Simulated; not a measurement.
**ZrH2 (singlet): wave-function methods side by side at scale of all distances = 0.870, def2-SVP**

The task here is to estimate one member of a computed series from the others.

Program: an electronic-structure code, Gaussian basis. Level of theory: def2-SVP, core rule «outside noble gas», up to 4 orbitals frozen. These are calculated values, not measurements.

Plan: UHF; CCSD(T) on RHF; CCSD(T) on UHF; CISD; CCSDT(Q) on RHF; CCSDT(Q) on UHF; CASSCF and MRCISD+Q, 2 electrons in 2 orbitals; CASSCF and NEVPT2, 2 electrons in 2 orbitals; Full CI.

15 further runs of the same task are left out: 4 for a known fault of the program, 10 that didn't finish, 1 set aside as unsound or not needed.

### What is computed

The geometry derives from a PBE0/def2-TZVP stationary point (not a proven minimum). All distances are scaled together. No spin-orbit coupling is included. Elements past krypton take def2 core potentials.

3 atoms, charge 0, spin multiplicity 1.

Atoms are counted from 1 here; the program's logs count them from 0.

Bond lengths: Zr1–H2 1.678 Å, Zr1–H3 1.678 Å. Angles: H2–Zr1–H3 180.0°.

The first run:

Input file in.yaml:

```yaml
crystal:
  periodic: [false, false, false]
  atoms:
    - {symbol: Zr, position_ang: [0.000000, 0.000000, 0.000000]}
    - {symbol: H, position_ang: [0.000000, 0.000000, -1.678056]}
    - {symbol: H, position_ang: [0.000000, 0.000000, 1.678056]}
basis:
  gaussian: {orbitals: def2-SVP}
magnetization: {spin_polarized: true, initial_magnetization: 0}
hamiltonian: {xc: hf}
output: {orbitals: {seedname: orbitals}}
```

The run is started by

```console
$ dft run in.yaml --threads 1 --pin off --events-out ev --progress --plain --max-ram 2393MiB
```

Steps of the session up to this table: UHF; CCSD(T) on RHF; CCSD(T) on UHF; CISD; CCSDT(Q) on RHF; CCSDT(Q) on UHF; CASSCF and MRCISD+Q, 2 electrons in 2 orbitals; CASSCF and NEVPT2, 2 electrons in 2 orbitals; Full CI.

One table of the session follows, with a row left open; its other results are not shown here.

```
       method  from FCI (kcal/mol)
          RHF               +69.76
         RMP2               +21.34
        RCCSD                +3.60
     RCCSD(T)                +1.21
       RCCSDT                    ?
    RCCSDT(Q)                +0.02
  CASSCF pair               +59.77
  NEVPT2 pair               +18.42
  MRCISD pair                +5.88
MRCISD+Q pair                +1.53
          FCI                    0
```

Estimate the missing values for RCCSDT.

As computed: from FCI (kcal/mol): +0.15. In the column «from FCI (kcal/mol)» it lies between RCCSDT(Q) (+0.02) and RCCSD(T) (+1.21).

Among the levels timed on like hardware and quicker than the yardstick, those that no quicker one beats, quickest first: RCCSD(T) (0.57 s, +1.21 kcal/mol); RCCSDT(Q) (2.3 s, +0.02 kcal/mol).

Not comparable, so not listed: CISD (they don't share determinant, frozen orbitals or solution with the rows shown, or repeat one).

Caveats from the session: The yardstick is full CI for this spin, exact in this basis with these frozen cores. Left out of the table: UHF, UMP2, UCCSD, UCCSD(T), UCCSDT, UCCSDT(Q) (another determinant or state than the rows shown). Of the multireference levels listed MRCISD+Q pair comes nearest in total energy (+1.53 kcal/mol), which doesn't show that its space is the better one. Warnings in the runs' records: other amplitudes.

Cost: 9 timed runs behind this (inputs of 3 atoms) took 0.57 s to 1.7 min of wall time each (median 1.1 s), on one thread of Arm Neoverse V2. For example: CCSD(T)/def2-SVP (2 runs), 0.57 to 8 s each; CCSDT(Q)/def2-SVP (2 runs), 2.3 to 24 s each. The times give a sense of scale, and aren't a controlled comparison. The hosts were shared, and the program was a development build.
